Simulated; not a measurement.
# CF3 (trifluoromethyl radical) at UB2PLYP/STO-3G

What is the electronic atomisation energy of CF3 (trifluoromethyl radical) at UB2PLYP/STO-3G? 

The results are computed with an electronic-structure code.

31 further runs of the same task are left out: 6 that didn't finish, 25 set aside as unsound or not needed.

## Step 1: The molecule

CF3: 4 atoms, total charge 0, spin state doublet. SMILES: `F[C](F)F`. Geometry: relaxed at PBE0-D4/def2-TZVP.

Bond lengths: F1–C2 1.313 Å, C2–F3 1.313 Å, C2–F4 1.313 Å. Angles: F1–C2–F3 111.4°, F1–C2–F4 111.4°, F3–C2–F4 111.4°.

## Step 2: A single-point energy at UB2PLYP/STO-3G

job.yaml reads:

```yaml
crystal:
  periodic: [false, false, false]
  atoms:
    - symbol: F
      position_ang: [-1.227500, 0.024900, 0.265400]
    - symbol: C
      position_ang: [-0.039500, -0.059500, -0.286700]
    - symbol: F
      position_ang: [0.658900, -1.044900, 0.227300]
    - symbol: F
      position_ang: [0.608100, 1.079500, -0.205900]
basis:
  gaussian: {orbitals: STO-3G}
magnetization: {spin_polarized: true, initial_magnetization: 1}
correlation: {frozen_orbitals: {C: 1, F: 1}}
accuracy: high
hamiltonian: {xc: {name: B2PLYP}}
```

Launch:

```console
$ dft run job.yaml --threads 1 --pin off --max-ram 2610MiB --events-out events.jsonl --progress --plain --runs-dir runs
```

Output:

```text
Warning: RAYON_NUM_THREADS=1 ignored (pool sized by the plan → 1); use --threads N
Functional definition: B2PLYP
  name "B2PLYP"
  parameter a = 0.53
  parameter c = 0.27
  exchange = (1 - a)*b88_x + a*exact_x
  correlation = (1 - c)*lyp_c + c*(mp2_os + mp2_ss)
366 factors; integrals over basis functions are off by at most 4.2e-8 eV
mean field evaluation 1: about -9040.9811 eV, gradient 1.8e1 eV
mean field evaluation 2: about -9041.0581 eV, gradient 1.8e1 eV
mean field evaluation 4: about -9043.1232 eV, gradient 8.7e-1 eV
mean field evaluation 8: about -9043.1342 eV, gradient 1.1e-2 eV
mean field evaluation 16: about -9043.1342 eV, gradient 3.4e-7 eV
mean field -9043.13423617 eV, -332.3290535228 hartree, gradient 8.5e-8 eV, S^2 0.752435; 0 other end points of the search recorded, 0 dependent functions left out
4 core orbitals not correlated: weight in the atoms' cores, before any rotation towards them, 1.000 or more for the frozen orbitals, at most 0.000 for the correlated occupied ones
reference -9043.13424578 eV, -332.3290538760 hartree; 13, 12 occupied and 3, 4 virtual orbitals, 366 factors
second order -3.54249495 eV of doubles, -0.00000000 eV of singles
Total energy: -9044.09071942 eV, -332.3642036338 hartree
```

Wall time 1.7 s (1 thread of Arm Neoverse V2, shared host); peak memory 0.13 GiB.

## Step 3: The C atom, same level

in.yaml reads:

```yaml
basis:
  gaussian: {orbitals: STO-3G}
crystal:
  periodic: [false, false, false]
  atoms:
    - {symbol: C, position_ang: [0.000000, 0.000000, 0.000000]}
magnetization: {spin_polarized: true, initial_magnetization: 2}
hamiltonian: {xc: {name: B2PLYP}}
correlation: {frozen_orbitals: {C: 1}}
accuracy: high
```

Run the same way, it converges to -37.30786 Eh (log not shown).

## Step 4: The F atom at the same level

molecule.yaml reads:

```yaml
crystal:
  periodic: [false, false, false]
  atoms:
    - symbol: F
      position_ang: [0.000000, 0.000000, 0.000000]
basis:
  gaussian:
    orbitals: STO-3G
magnetization:
  spin_polarized: true
  initial_magnetization: 1
hamiltonian:
  xc: {name: B2PLYP}
correlation:
  frozen_orbitals: {F: 1}
accuracy: high
```

Launch:

```console
$ dft run molecule.yaml --threads 1 --pin off --max-ram 2610MiB --events-out events.jsonl --progress --plain --runs-dir runs
```

Output:

```text
Warning: RAYON_NUM_THREADS=1 ignored (pool sized by the plan → 1); use --threads N
Functional definition: B2PLYP
  name "B2PLYP"
  parameter a = 0.53
  parameter c = 0.27
  exchange = (1 - a)*b88_x + a*exact_x
  correlation = (1 - c)*lyp_c + c*(mp2_os + mp2_ss)
15 factors; integrals over basis functions are off by at most 1.2e-9 eV
mean field evaluation 1: about -2671.8152 eV, gradient 1.3e-12 eV
mean field evaluation 2: about -2671.8159 eV, gradient 7.1e-12 eV
mean field -2671.81592848 eV, -98.1874243497 hartree, gradient 0.0e0 eV, S^2 0.750000; 0 other end points of the search recorded, 0 dependent functions left out
1 core orbitals not correlated: weight in the atoms' cores, before any rotation towards them, 1.000 or more for the frozen orbitals, at most 0.000 for the correlated occupied ones
reference -2671.81593295 eV, -98.1874245139 hartree; 4, 3 occupied and 0, 1 virtual orbitals, 15 factors
second order 0.00000000 eV of doubles, 0.00000000 eV of singles
Total energy: -2671.81593295 eV, -98.1874245139 hartree
```

Run time: 0.14 s. Hardware: 1 thread of Arm Neoverse V2, shared host.

## Step 5: Outcome

Level: UB2PLYP/STO-3G, 4 core orbitals frozen.

```
                     quantity          value
       molecule: total energy  -332.36420 Eh
               molecule: ⟨S²⟩          0.752
         C atom: total energy   -37.30786 Eh
                 C atom: ⟨S²⟩          2.000
         F atom: total energy   -98.18742 Eh
                 F atom: ⟨S²⟩          0.750
electronic atomisation energy      13.444 eV
```

**Reading.** Taking the molecule apart into free atoms costs 13.44 eV (310 kcal/mol), before zero-point energy and without spin-orbit coupling. In a minimal basis such a difference can be off by several eV, whatever the method.
